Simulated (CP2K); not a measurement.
**SnH2F (SMILES [F][SnH2]): PM3**

Aim: the vertical doublet–quartet gap of SnH2F at PM3, from 2 runs. 

The calculation is run with CP2K 2026.2.

5 further runs of the same task are left out: 5 set aside as unsound or not needed. Runs told in other sessions of the task aren't counted.

**1. The structure to begin with**

SnH2F has 4 atoms, charge 0, and is taken as a doublet. As SMILES, `[F][SnH2]`. The coordinates come from a PBE0-D4/def2-TZVP relaxation.

Bond lengths: F1–Sn2 1.932 Å, Sn2–H3 1.726 Å, Sn2–H4 1.726 Å. Angles: F1–Sn2–H3 103.3°, F1–Sn2–H4 103.3°, H3–Sn2–H4 113.3°.

**2. The energy at PM3**

job.inp reads:

```
&force_eval
   method QUICKSTEP
   &dft
      multiplicity 2
      uks T
      # Quickstep
      &qs
         method PM3
         eps_default 1.0E-10
         &se
            &coulomb
               cutoff [angstrom] 50
               rc_range [angstrom] 0
            &end
            &exchange
               cutoff [angstrom] 50
               rc_range [angstrom] 0
            &end
         &end
      &end
      # isolated system
      &poisson
         periodic NONE
         poisson_solver ANALYTIC
      &end
      &scf
         scf_guess ATOMIC
         eps_scf 1.0E-07
         max_scf 100
         added_mos 8
         &diagonalization
            algorithm STANDARD
         &end
         &mixing
            method DIRECT_P_MIXING
            alpha 0.4
         &end
      &end
      # extra output
      &print
         &moments
            periodic F
            reference COM
            max_moment 1
         &end
         &mo ON
            energies T
            occupation_numbers T
            ndigits 6
            &each
               qs_scf 0
            &end
            add_last NUMERIC
         &end
         &hirshfeld OFF
         &end
      &end
   &end
   &subsys
      &cell
         abc 14.7 14.5 13.4
         periodic NONE
      &end
      &coord
         F     -1.552600    -0.190000     0.640700
         Sn     0.028300    -0.242200    -0.468300
         H      1.184100    -1.054400     0.524100
         H      0.395700     1.426200    -0.716700
      &end
      &topology
         &center_coordinates
         &end
      &end
   &end
&end

&global
   project_name job
   run_type ENERGY
   print_level MEDIUM
&end
```

Run with:

```bash
$ OMP_NUM_THREADS=1 cp2k.psmp -i job.inp > job.out 2>&1
```

What it wrote (excerpt; [...] marks lines left out):

```text
CP2K| version string:                                       CP2K version 2026.2
[...]
 GLOBAL| Method name                                                        CP2K
[...]
 GLOBAL| Run type                                                         ENERGY
[...]
 *** WARNING in qs_environment.F:2191 :: More ADDED_MOs requested for beta ***
 *** spin than available.                                                  ***
 *** WARNING in qs_environment.F:2210 :: More added MOs requested than     ***
 *** available. The full set of unoccupied MOs will be used. Use           ***
 *** 'ADDED_MOS -1' to always use all available MOs and to get rid of this ***
[...]
                             - Atoms:                                          4
[...]
                             - Spherical basis functions:                     10
[...]
 Number of electrons:                                                          7
[...]
     1 P_Mix/Diag. 0.40E+00    0.0     0.45393464       -18.8278739722 -1.88E+01
[...]
    24 DIIS/Diag.  0.13E-06    0.0     0.00000004       -20.2786728065 -7.11E-13
  *** SCF run converged in    24 steps ***
  Core-core repulsion energy [eV]:                            300.86339036150008
  Core Hamiltonian energy [eV]:                              -934.45093840905611
  Two-electron integral energy [eV]:                          163.55359641693917
  Electronic energy [eV]:                                    -852.67414020058652
  Total energy [eV]:                                         -551.81074983908638
  Atomic reference energy [eV]:                               551.02033870235061
  Heat of formation [kcal/mol]:                               -18.22731526970716
[...]
 SE_DIPOLE| Moment [Debye]         -1.60992025       0.26531700       1.55364535
 SE_DIPOLE| Derivative [a.u.]       0.00000000       0.00000000       0.00000000
 ENERGY| Total FORCE_EVAL ( QS ) energy [hartree]            -20.278672806496512
[...]
```

Run time: 0.99 s. Hardware: 1 thread of Intel Xeon 6975P-C (Granite Rapids), shared host; peak memory 0.19 GiB.

**3. The quartet**

calc.inp reads:

```
&FORCE_EVAL
  METHOD QS
  &DFT
    CHARGE 0
    MULTIPLICITY 4
    UKS T
    &QS
      METHOD PM3
      EPS_DEFAULT 1.0E-10
      &SE
        &COULOMB
          CUTOFF [angstrom] 50
          RC_RANGE [angstrom] 0
        &END
        &EXCHANGE
          CUTOFF [angstrom] 50
          RC_RANGE [angstrom] 0
        &END
      &END
    &END
    &POISSON
      PERIODIC NONE
      POISSON_SOLVER ANALYTIC
    &END
    &SCF
      SCF_GUESS ATOMIC
      EPS_SCF 1.0E-07
      MAX_SCF 100
      ADDED_MOS 8
      &DIAGONALIZATION
        ALGORITHM STANDARD
      &END
      &MIXING
        METHOD DIRECT_P_MIXING
        ALPHA 0.4
      &END
    &END
    &PRINT
      &MOMENTS
        PERIODIC F
        REFERENCE COM
        MAX_MOMENT 1
      &END
      &MO ON
        ENERGIES T
        OCCUPATION_NUMBERS T
        NDIGITS 6
        &EACH
          QS_SCF 0
        &END
        ADD_LAST NUMERIC
      &END
      &HIRSHFELD OFF
      &END
    &END
  &END
  &SUBSYS
    &CELL
      ABC [angstrom] 14.7 14.5 13.4
      PERIODIC NONE
    &END
    &COORD
      F     -1.552600    -0.190000     0.640700
      Sn     0.028300    -0.242200    -0.468300
      H      1.184100    -1.054400     0.524100
      H      0.395700     1.426200    -0.716700
    &END
    &TOPOLOGY
      &CENTER_COORDINATES
      &END
    &END
  &END
&END

&GLOBAL
  PROJECT_NAME calc
  RUN_TYPE ENERGY
  PRINT_LEVEL MEDIUM
&END
```

Run with:

```bash
$ OMP_NUM_THREADS=1 cp2k.psmp -i calc.inp > calc.out 2>&1
```

What it wrote (excerpt; [...] marks lines left out):

```text
CP2K| version string:                                       CP2K version 2026.2
[...]
 GLOBAL| Method name                                                        CP2K
[...]
 GLOBAL| Run type                                                         ENERGY
[...]
 *** WARNING in qs_environment.F:2191 :: More ADDED_MOs requested for beta ***
 *** spin than available.                                                  ***
 *** WARNING in qs_environment.F:2210 :: More added MOs requested than     ***
 *** available. The full set of unoccupied MOs will be used. Use           ***
 *** 'ADDED_MOS -1' to always use all available MOs and to get rid of this ***
[...]
                             - Atoms:                                          4
[...]
                             - Spherical basis functions:                     10
[...]
 Number of electrons:                                                          8
[...]
     1 P_Mix/Diag. 0.40E+00    0.0     0.46454214       -18.8278739722 -1.88E+01
[...]
    85 DIIS/Diag.  0.24E-08    0.0     0.00000001       -20.1239996731  5.83E-10
  *** SCF run converged in    85 steps ***
  Core-core repulsion energy [eV]:                            300.86339036150008
  Core Hamiltonian energy [eV]:                              -933.43494467358846
  Two-electron integral energy [eV]:                          169.93934895642232
  Electronic energy [eV]:                                    -848.46527019537734
  Total energy [eV]:                                         -547.60187983387709
  Atomic reference energy [eV]:                               551.02033870235061
  Heat of formation [kcal/mol]:                                78.83154049361981
[...]
 SE_DIPOLE| Moment [Debye]         -0.56691558       0.80310967       1.96571483
 SE_DIPOLE| Derivative [a.u.]       0.00000000       0.00000000       0.00000000
 ENERGY| Total FORCE_EVAL ( QS ) energy [hartree]            -20.123999673097781
[...]
```

Run time: 1.3 s. Hardware: 1 thread of Intel Xeon 6975P-C (Granite Rapids), shared host; peak memory 0.19 GiB.

**4. Outcome**

Level: PM3.

| quantity | value |
| --- | --- |
| doublet: total energy | -20.27867 Eh |
| doublet: dipole moment | 2.25 D |
| doublet: HOMO energy (highest over α and β) | -10.05 eV |
| doublet: LUMO energy (lowest over α and β) | -2.73 eV |
| doublet: heat of formation | -18.2 kcal/mol |
| quartet: total energy | -20.12400 Eh |
| quartet: dipole moment | 2.20 D |
| quartet: HOMO energy (highest over α and β) | -7.07 eV |
| quartet: LUMO energy (lowest over α and β) | -4.46 eV |
| quartet: heat of formation | 78.8 kcal/mol |
| vertical energy of the quartet above the doublet | 4.209 eV |

**Reading.** At this shape the quartet lies 4.21 eV (406 kJ/mol) above the doublet.
